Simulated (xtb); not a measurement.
# C2H6ClNSi (SMILES C/C=N\[SiH2]Cl): GFN1-xTB

Aim: the vertical singlet–triplet gap of C2H6ClNSi at GFN1-xTB, from 2 runs. 

The results are computed with xtb 6.7.1.

4 further runs of the same task are left out: 4 set aside as unsound or not needed.

## Step 1: The molecule

C2H6ClNSi has 11 atoms, charge 0, and is taken as a singlet. SMILES: `C/C=N\[SiH2]Cl`. Geometry: optimised at GFN2-xTB. This is one conformer, not always the lowest.

Bond lengths: C1–C2 1.490 Å, C2–N3 1.249 Å, N3–Si4 1.711 Å, Si4–Cl5 2.017 Å, C1–H6 1.089 Å, C1–H7 1.089 Å, C1–H8 1.086 Å, C2–H9 1.093 Å, Si4–H10 1.456 Å, Si4–H11 1.465 Å. Some angles: C1–C2–N3 128.0°, C2–N3–Si4 138.8°, N3–Si4–Cl5 103.9°, C1–C2–H9 114.8°, N3–C2–H9 117.2°, C2–C1–H6 109.3°, C2–C1–H7 109.4°, C2–C1–H8 111.1°, N3–Si4–H10 103.4°, N3–Si4–H11 120.8°.

## Step 2: Energy and forces at GFN1-xTB

The input, input.xyz:

```xyz
11
C2H6ClNSi
C     -0.35780600    -1.51021600     0.63124700
C      0.07323900    -0.17573500     1.13454800
N      0.35039100     0.84448600     0.46859300
Si     0.40321000     1.33925900    -1.16862300
Cl    -0.99605000     2.78753800    -1.28177300
H     -1.32918000    -1.75828200     1.05731200
H      0.34970100    -2.26843600     0.96438100
H     -0.42020100    -1.51771000    -0.45310200
H      0.15193400    -0.09909200     2.22219600
H      1.73664400     1.90717900    -1.30716200
H      0.10361800     0.39390800    -2.24701700
```

Launch:

```sh
$ xtb input.xyz --chrg 0 --json --gfn 1 --grad --parallel 1 > xtb.out 2> xtb.err
```

Standard output:

```text
* xtb version 6.7.1
[...]
          :  # basis functions                  44          :
[...]
          :  # electrons                        30          :
[...]
          :  Hamiltonian                  GFN1-xTB          :
[...]
          :  net charge                          0          :
          :  unpaired electrons                  0          :
[...]
   *** convergence criteria satisfied after 10 iterations ***
[...]
         ::                     SUMMARY                     ::
         :::::::::::::::::::::::::::::::::::::::::::::::::::::
         :: total energy             -16.848092339223 Eh    ::
         :: gradient norm              0.037127817818 Eh/a0 ::
         :: HOMO-LUMO gap              3.329709331673 eV    ::
         ::.................................................::
         :: SCC energy               -17.022284469791 Eh    ::
         :: -> electrostatic           0.018041131722 Eh    ::
         :: repulsion energy           0.178355944689 Eh    ::
         :: dispersion energy         -0.004163814120 Eh    ::
         :: halogen bond corr.         0.000000000000 Eh    ::
         :: add. restraining           0.000000000000 Eh    ::
         :: total charge              -0.000000000000 e     ::
         :::::::::::::::::::::::::::::::::::::::::::::::::::::
[...]
        15        2.0000           -0.4015973             -10.9280 (HOMO)
        16                         -0.2792328              -7.5983 (LUMO)
[...]
     #   Z sym  total        # sym  WBO       # sym  WBO       # sym  WBO
 ---------------------------------------------------------------------------
     1   6 C    3.996 --     2 C    1.023     8 H    0.977     6 H    0.966
                             7 H    0.966
     2   6 C    3.955 --     3 N    1.834     1 C    1.023     9 H    0.962
     3   7 N    3.255 --     2 C    1.834     4 Si   1.283
     4  14 Si   4.703 --     5 Cl   1.412     3 N    1.283    10 H    0.938
                            11 H    0.932
     5  17 Cl   1.475 --     4 Si   1.412
     6   1 H    1.004 --     1 C    0.966
     7   1 H    1.004 --     1 C    0.966
     8   1 H    1.005 --     1 C    0.977
     9   1 H    1.013 --     2 C    0.962
    10   1 H    0.991 --     4 Si   0.938
    11   1 H    0.992 --     4 Si   0.932
[...]
          | TOTAL ENERGY              -16.848092339223 Eh   |
          | GRADIENT NORM               0.037127817818 Eh/α |
          | HOMO-LUMO GAP               3.329709331673 eV   |
           -------------------------------------------------
[...]
```

Standard error:

```text
normal termination of xtb
```

Wall time 0.025 s (1 thread of AMD EPYC 9R45 (Zen 5), shared host).

## Step 3: The triplet: the energy at GFN1-xTB

The input, xtb.inp:

```
$chrg 0
$spin 2
$scc
   guess=sad
$end
```

The input, mol.xyz:

```xyz
11

C     -0.35781    -1.51022     0.63125
C      0.07324    -0.17574     1.13455
N      0.35039     0.84449     0.46859
Si     0.40321     1.33926    -1.16862
Cl    -0.99605     2.78754    -1.28177
H     -1.32918    -1.75828     1.05731
H      0.34970    -2.26844     0.96438
H     -0.42020    -1.51771    -0.45310
H      0.15193    -0.09909     2.22220
H      1.73664     1.90718    -1.30716
H      0.10362     0.39391    -2.24702
```

Launch:

```sh
$ xtb mol.xyz --scc -I xtb.inp --pop --wbo --gfn1 > xtb.out
```

Standard output:

```text
* xtb version 6.7.1
[...]
[WARNING] Please study the warnings concerning your input carefully
-1- prog_main_parseArguments: The use of '--gfn1' is discouraged, please use '--gfn 1' next time
########################################################################
[...]
          :  # basis functions                  44          :
[...]
          :  # electrons                        30          :
[...]
          :  Hamiltonian                  GFN1-xTB          :
[...]
          :  net charge                          0          :
          :  unpaired electrons                  2          :
[...]
   *** convergence criteria satisfied after 11 iterations ***
[...]
         ::                     SUMMARY                     ::
         :::::::::::::::::::::::::::::::::::::::::::::::::::::
         :: total energy             -16.715037523466 Eh    ::
         :: gradient norm              0.158273673418 Eh/a0 ::
         :: HOMO-LUMO gap              2.687236150748 eV    ::
         ::.................................................::
         :: SCC energy               -16.889227570577 Eh    ::
         :: -> electrostatic           0.009187719163 Eh    ::
         :: repulsion energy           0.178353859658 Eh    ::
         :: dispersion energy         -0.004163812547 Eh    ::
         :: halogen bond corr.         0.000000000000 Eh    ::
         :: add. restraining           0.000000000000 Eh    ::
         :: total charge               0.000000000000 e     ::
         :::::::::::::::::::::::::::::::::::::::::::::::::::::
[...]
        16        1.0000           -0.2622033              -7.1349 (HOMO)
        17                         -0.1634492              -4.4477 (LUMO)
[...]
     #   Z sym  total        # sym  WBO       # sym  WBO       # sym  WBO
 ---------------------------------------------------------------------------
     1   6 C    3.984 --     8 H    0.977     6 H    0.973     7 H    0.972
                             2 C    0.935
     2   6 C    3.473 --     3 N    1.492     1 C    0.935     9 H    0.877
                             4 Si   0.106
     3   7 N    3.023 --     2 C    1.492     4 Si   1.284
     4  14 Si   4.689 --     5 Cl   1.400     3 N    1.284    10 H    0.938
                            11 H    0.909     2 C    0.106
     5  17 Cl   1.471 --     4 Si   1.400
     6   1 H    1.014 --     1 C    0.973
     7   1 H    1.013 --     1 C    0.972
     8   1 H    1.005 --     1 C    0.977
     9   1 H    0.992 --     2 C    0.877
    10   1 H    0.991 --     4 Si   0.938
[...]
          | TOTAL ENERGY              -16.715037523466 Eh   |
          | GRADIENT NORM               0.158273673418 Eh/α |
          | HOMO-LUMO GAP               2.687236150748 eV   |
           -------------------------------------------------
[...]
```

Standard error:

```text
normal termination of xtb
```

Wall time 0.025 s (1 thread of AMD EPYC 9R45 (Zen 5), shared host).

## Step 4: Summary of results

At GFN1-xTB:

```
                                        quantity          value
                           singlet: total energy   -16.84809 Eh
                          singlet: dipole moment         3.41 D
                            singlet: HOMO energy      -10.93 eV
                            singlet: LUMO energy       -7.60 eV
                          singlet: HOMO–LUMO gap        3.33 eV
                      singlet: dispersion energy  -10.93 kJ/mol
               singlet: largest force on an atom     1.240 eV/Å
                           triplet: total energy   -16.71504 Eh
                          triplet: dipole moment         2.79 D
            triplet: HOMO energy (partly filled)       -7.13 eV
                            triplet: LUMO energy       -4.45 eV
                      triplet: dispersion energy  -10.93 kJ/mol
vertical energy of the triplet above the singlet       3.621 eV
```

In words: The method runs without spin polarisation, so open shells lack the exchange term that lowers high spin: such gaps come out too high and can have the wrong sign. The largest force (singlet) is 1.24 eV/Å: the shape isn't a stationary point for this species at this level. At this shape the triplet lies 3.62 eV (83 kcal/mol) above the singlet. Mulliken charges (singlet) run from -0.34 on N3 to +0.32 on Si4. Mulliken charges (triplet) run from -0.22 on N3 to +0.33 on Si4.
